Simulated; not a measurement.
# OsF3 (ReO3 type): the equilibrium volume

Aim: the volume at which the pressure of OsF3 (ReO3 type) vanishes. This structure was made by substitution into a known type, so it needn't be the compound's stable form.

Computed with an electronic-structure code (DFT PBE, scalar-relativistic, plane waves, PAW, unless a step's input says otherwise).

3 further runs of the same task are left out: 3 that didn't finish. Runs told in other sessions of the task aren't counted.

**1. The starting structure**

The structure is cubic, space group Pm-3m (No. 221). Conventional cell: a = 3.920 Å, b = 3.920 Å, c = 3.920 Å, α = 90.00°, β = 90.00°, γ = 90.00°. Os (site symmetry m-3m) is surrounded by 6 F at 1.96 Å. Around F (site symmetry 4/mmm) lie 2 Os at 1.96 Å.

Structure file:

```xyz
4
Lattice="3.9200 0.0000 0.0000 0.0000 3.9200 0.0000 0.0000 0.0000 3.9200" Properties=species:S:1:pos:R:3 pbc="T T T"
Os    0.0000    0.0000    0.0000
F     1.9600    0.0000    0.0000
F     0.0000    0.0000    1.9600
F     0.0000    1.9600    0.0000
```

The moments start at Os 1.00 μB.

**2. The first run**

Contents of input.yaml:

```yaml
crystal:
  lattice:
    - [3.92, 0.0, 0.0]
    - [0.0, 3.92, 0.0]
    - [0.0, 0.0, 3.92]
  atoms:
    - { symbol: Os, position: [0.0, 0.0, 0.0], spin: 1.0 }
    - { symbol: F, position: [0.5, 0.0, 0.0] }
    - { symbol: F, position: [0.0, 0.0, 0.5] }
    - { symbol: F, position: [0.0, 0.5, 0.0] }
basis:
  ecutwfc: 420
  ecutrho_ratio: 4
kpoints:
  mp_grid: { grid: [10, 10, 10] }
hamiltonian:
  xc: pbe
scf:
  occupations: { method: gaussian, width: 0.05 }
output:
  forces: true
  stress: true
  eigenvalues: true
  populations: true
magnetization:
  spin_polarized: true
```

On the command line:

```console
> dft run input.yaml --threads 2 --pin off --max-ram 2662MiB --backend cpu --events-out ev --progress --plain --runs-dir out
```

Log, cut to the lines that bear on the results:

```text
Warning: RAYON_NUM_THREADS=2 ignored (pool sized by the plan → 2); use --threads N
[...]
Pseudopotentials: kind: paw
Pseudopotential: Os, paw, valence charge 16, recommended cutoff 420 eV (normal), Os.paw
Pseudopotential: F, paw, valence charge 7, recommended cutoff 420 eV (normal), F.paw
Functional definition: PBE
[...]
Crystal: 4 atoms, lattice volume = 60.236 Å³
Basis set: ecut = 420 eV, 1189 PW (Γ), exchange–correlation on 54×54×54 points (8 copies of the dense FFT grid, shifted against one another)
Bands: 23, of which v1, the nominal top of the filled ones, is band 19 counted from 1 (18 counted from 0)
Symmetry: 48 space group operations
Space group: Pm-3m (ITA 221), of the structure as read, at distance tolerance 3.9e-5 Å
Magnetic group: BNS 221.92 (UNI 1594), of the structure as read, at distance tolerance 3.9e-5 Å
k-points: 56 of 1000
[...]
Starting moments: Σ|m| = 1 μB on 1 of 4 sites
[...]
SCF iter   1: F=—  HF=-13806.717759 eV  |F-HF|=—  |Δ(HF+E_count)|=         —  Δρ=7.34e-2 (↑6.19e-2 ↓7.34e-2)  dr2=8.52e0  dr2_m=8.12e-2  M=0.427 μB ∫|m|=0.438 μB  β_m=0.30  ethr=3.10e-3  ⟨swp⟩=6.1  Hψ=11546  notcnv=0
[...]
SCF iter  10: F=-13805.542711 eV  HF=-13805.542711 eV  |F-HF|=2.18e-11  |Δ(HF+E_count)|=  6.46e-10  Δρ=1.95e-7 (↑1.90e-7 ↓1.95e-7)  dr2=3.71e-11  dr2_m=1.86e-12  M=0.246 μB ∫|m|=0.248 μB  ethr=3.46e-12  ⟨swp⟩=2.4  Hψ=8207  notcnv=0
[...]
SCF converged after 10 iterations
Magnetization: 0.2461 μB (18.6230 up, 18.3770 down)
Absolute magnetization: 0.2483 μB (∫|ρ↑−ρ↓|, with the PAW one-centre terms)
Spin contamination: 0.0000 ħ² per cell (⟨S²⟩ above its minimum at these occupations)
Per-site moments (μB) at R_I (Å): [(0.12649590407333866, 0.8085), (0.015196166595113622, 0.8085), (0.015196166595113676, 0.8085), (0.015196166595113612, 0.8085)]
Free energy (F): -13805.542711 eV
[...]
E sigma→0 (E₀):  -13805.541825 eV
Entropy (-TS):   -0.001773 eV (-0.443 meV/atom)
Fermi energy:    7.414463 eV
[...]
--- Forces (eV/Å), atoms counted from 1 ---
  atom   1  Os    -0.00000000    -0.00000000     0.00000000
  atom   2  F     -0.00000000    -0.00000000     0.00000000
  atom   3  F      0.00000000    -0.00000000    -0.00000000
  atom   4  F      0.00000000    -0.00000000    -0.00000000
[...]
--- Stress (GPa, compression-positive) ---
       11.942675       0.000000       0.000000
        0.000000      11.942675       0.000000
        0.000000       0.000000      11.942675
  P = ⅓ Tr σ = 11.9427 GPa (119.427 kbar)
--- Band table (eV; the first three rows and the last of 112) ---
  k-point 0 ↑: bands = ["-79.6544", "-39.2055", "-39.2055", "-39.2055", "-18.9562", "-18.5000", "-18.5000", "-0.7600", "-0.7600", "-0.7600", "1.0076", "1.0076", "1.0076", "1.1218", "1.1218", "1.1218", "5.1780", "5.1780", "5.1780", "7.6508", "7.6508", "9.4270", "16.1624"]
[...]
--- Löwdin populations: 4 sites ---
  site symbol       q [e]    m [muB]
     0     Os     14.5673     0.1922
     1      F      7.4400     0.0166
     2      F      7.4400     0.0166
     3      F      7.4400     0.0166
  spilling = 0.003046 (of n_electrons = 37.000000)
```

Run time: 6.5 s. Hardware: 2 threads of Arm Neoverse V2, shared host; peak memory 0.4 GiB.

Read off: volume 15.059 Å³/atom, pressure 11.94 GPa, metallic, spin moments in the atoms' spheres Os 0.13 μB.

**3. Next volume: 16.258 Å³/atom**

input.yaml: that of step 2 with these lines changed.

```diff
@@ -2,7 +2,7 @@
   lattice:
-    - [3.92, 0.0, 0.0]
-    - [0.0, 3.92, 0.0]
-    - [0.0, 0.0, 3.92]
+    - [4.0213889836, 0.0, 0.0]
+    - [0.0, 4.0213889836, 0.0]
+    - [0.0, 0.0, 4.0213889836]
   atoms:
-    - { symbol: Os, position: [0.0, 0.0, 0.0], spin: 1.0 }
+    - { symbol: Os, position: [0.0, 0.0, 0.0], spin: 0.14 }
     - { symbol: F, position: [0.5, 0.0, 0.0] }
```

On the command line:

```console
> dft run input.yaml --threads 2 --pin off --max-ram 2662MiB --backend cpu --events-out ev --progress --plain --runs-dir out
```

Log, cut to the lines that bear on the results:

```text
Warning: RAYON_NUM_THREADS=2 ignored (pool sized by the plan → 2); use --threads N
[...]
Pseudopotentials: kind: paw
Pseudopotential: Os, paw, valence charge 16, recommended cutoff 420 eV (normal), Os.paw
Pseudopotential: F, paw, valence charge 7, recommended cutoff 420 eV (normal), F.paw
Functional definition: PBE
[...]
Crystal: 4 atoms, lattice volume = 65.032 Å³
Basis set: ecut = 420 eV, 1309 PW (Γ), exchange–correlation on 54×54×54 points (8 copies of the dense FFT grid, shifted against one another)
Bands: 23, of which v1, the nominal top of the filled ones, is band 19 counted from 1 (18 counted from 0)
Symmetry: 48 space group operations
Space group: Pm-3m (ITA 221), of the structure as read, at distance tolerance 4.0e-5 Å
Magnetic group: BNS 221.92 (UNI 1594), of the structure as read, at distance tolerance 4.0e-5 Å
k-points: 56 of 1000
[...]
Starting moments: Σ|m| = 0.14 μB on 1 of 4 sites
[...]
Free energy (F): -13805.721309 eV
[...]
E sigma→0 (E₀):  -13805.720344 eV
Entropy (-TS):   -0.001930 eV (-0.482 meV/atom)
Fermi energy:    6.078592 eV
[...]
--- Forces (eV/Å), atoms counted from 1 ---
  atom   1  Os    -0.00000000     0.00000000     0.00000000
  atom   2  F     -0.00000000    -0.00000000    -0.00000000
  atom   3  F      0.00000000     0.00000000     0.00000000
  atom   4  F      0.00000000    -0.00000000    -0.00000000
[...]
--- Stress (GPa, compression-positive) ---
        0.786801      -0.000000       0.000000
        0.000000       0.786801       0.000000
        0.000000       0.000000       0.786801
  P = ⅓ Tr σ = 0.7868 GPa (7.868 kbar)
--- Band table (eV; the first three rows and the last of 112) ---
[... band rows left out ...]
[...]
--- Löwdin populations: 4 sites ---
  site symbol       q [e]    m [muB]
     0     Os     14.5373     0.2032
     1      F      7.4511     0.0167
     2      F      7.4511     0.0167
     3      F      7.4511     0.0167
  spilling = 0.002956 (of n_electrons = 37.000000)
```

Wall time 7.1 s (2 threads of Arm Neoverse V2, shared host); peak memory 0.41 GiB.

Read off: volume 16.258 Å³/atom, pressure 0.79 GPa, no gap, spin moments in the atoms' spheres Os 0.14 μB.

**4. Volume 16.365 Å³/atom**

input.yaml: that of step 3 with these lines changed.

```diff
@@ -2,7 +2,7 @@
   lattice:
-    - [4.0213889836, 0.0, 0.0]
-    - [0.0, 4.0213889836, 0.0]
-    - [0.0, 0.0, 4.0213889836]
+    - [4.0301740801, 0.0, 0.0]
+    - [0.0, 4.0301740801, 0.0]
+    - [0.0, 0.0, 4.0301740801]
   atoms:
-    - { symbol: Os, position: [0.0, 0.0, 0.0], spin: 0.14 }
+    - { symbol: Os, position: [0.0, 0.0, 0.0], spin: 0.15 }
     - { symbol: F, position: [0.5, 0.0, 0.0] }
```

On the command line:

```console
> dft run input.yaml --threads 2 --pin off --max-ram 2662MiB --backend cpu --events-out ev --progress --plain --runs-dir out
```

Log, cut to the lines that bear on the results:

```text
Warning: RAYON_NUM_THREADS=2 ignored (pool sized by the plan → 2); use --threads N
[...]
Pseudopotentials: kind: paw
Pseudopotential: Os, paw, valence charge 16, recommended cutoff 420 eV (normal), Os.paw
Pseudopotential: F, paw, valence charge 7, recommended cutoff 420 eV (normal), F.paw
Functional definition: PBE
[...]
Crystal: 4 atoms, lattice volume = 65.459 Å³
Basis set: ecut = 420 eV, 1309 PW (Γ), exchange–correlation on 54×54×54 points (8 copies of the dense FFT grid, shifted against one another)
Bands: 23, of which v1, the nominal top of the filled ones, is band 19 counted from 1 (18 counted from 0)
Symmetry: 48 space group operations
Space group: Pm-3m (ITA 221), of the structure as read, at distance tolerance 4.0e-5 Å
Magnetic group: BNS 221.92 (UNI 1594), of the structure as read, at distance tolerance 4.0e-5 Å
k-points: 56 of 1000
[...]
Starting moments: Σ|m| = 0.15 μB on 1 of 4 sites
[...]
Free energy (F): -13805.722383 eV
[...]
E sigma→0 (E₀):  -13805.721393 eV
Entropy (-TS):   -0.001979 eV (-0.495 meV/atom)
Fermi energy:    5.968638 eV
[...]
--- Forces (eV/Å), atoms counted from 1 ---
  atom   1  Os    -0.00000000    -0.00000000     0.00000000
  atom   2  F     -0.00000000    -0.00000000    -0.00000000
  atom   3  F      0.00000000     0.00000000     0.00000000
  atom   4  F      0.00000000     0.00000000     0.00000000
[...]
--- Stress (GPa, compression-positive) ---
        0.005499      -0.000000       0.000000
        0.000000       0.005499       0.000000
        0.000000       0.000000       0.005499
  P = ⅓ Tr σ = 0.0055 GPa (0.055 kbar)
--- Band table (eV; the first three rows and the last of 112) ---
[... band rows left out ...]
[...]
--- Löwdin populations: 4 sites ---
  site symbol       q [e]    m [muB]
     0     Os     14.5349     0.2042
     1      F      7.4520     0.0167
     2      F      7.4520     0.0167
     3      F      7.4520     0.0167
  spilling = 0.002951 (of n_electrons = 37.000000)
```

Wall time 7.2 s (2 threads of Arm Neoverse V2, shared host); peak memory 0.41 GiB.

In short: volume 16.365 Å³/atom, pressure 0.01 GPa, no gap, spin moments in the atoms' spheres Os 0.14 μB.

**5. The volume search in one table**

```tsv
step	level	mesh	relaxed	volume (Å³/atom)	pressure (GPa)
2	PBE	10×10×10	nothing	15.059	11.94
3	PBE	10×10×10	nothing	16.258	0.79
4	PBE	10×10×10	nothing	16.365	0.01
```

The cell before and after:

| cell as typed | before | after | change |
| --- | --- | --- | --- |
| a (Å) | 3.920 | 4.030 | +2.8 % |
| b (Å) | 3.920 | 4.030 | +2.8 % |
| c (Å) | 3.920 | 4.030 | +2.8 % |
| volume (Å³/atom) | 15.059 | 16.365 | +8.7 % |
| shortest distance (Å) | 1.960 | 2.015 | +2.8 % |
| space group | Pm-3m | Pm-3m | same |

**6. Results**

| quantity | value |
| --- | --- |
| volume | 16.365 Å³/atom |
| pressure | 0.01 GPa |
| conventional cell | a = 4.030 Å, b = 4.030 Å, c = 4.030 Å, α = 90.00°, β = 90.00°, γ = 90.00° |
| gap on the mesh | none (metal) |
| spin moments in spheres | Os 0.14 μB |

In words: From the first run shown, the volume went from 15.06 to 16.36 Å³/atom (+8.7 %) in 3 runs, where the pressure is zero within 0.01 GPa. Spin–orbit coupling is left out, though the cell holds Os; in elements this heavy it can shift levels and gaps by tenths of an eV.
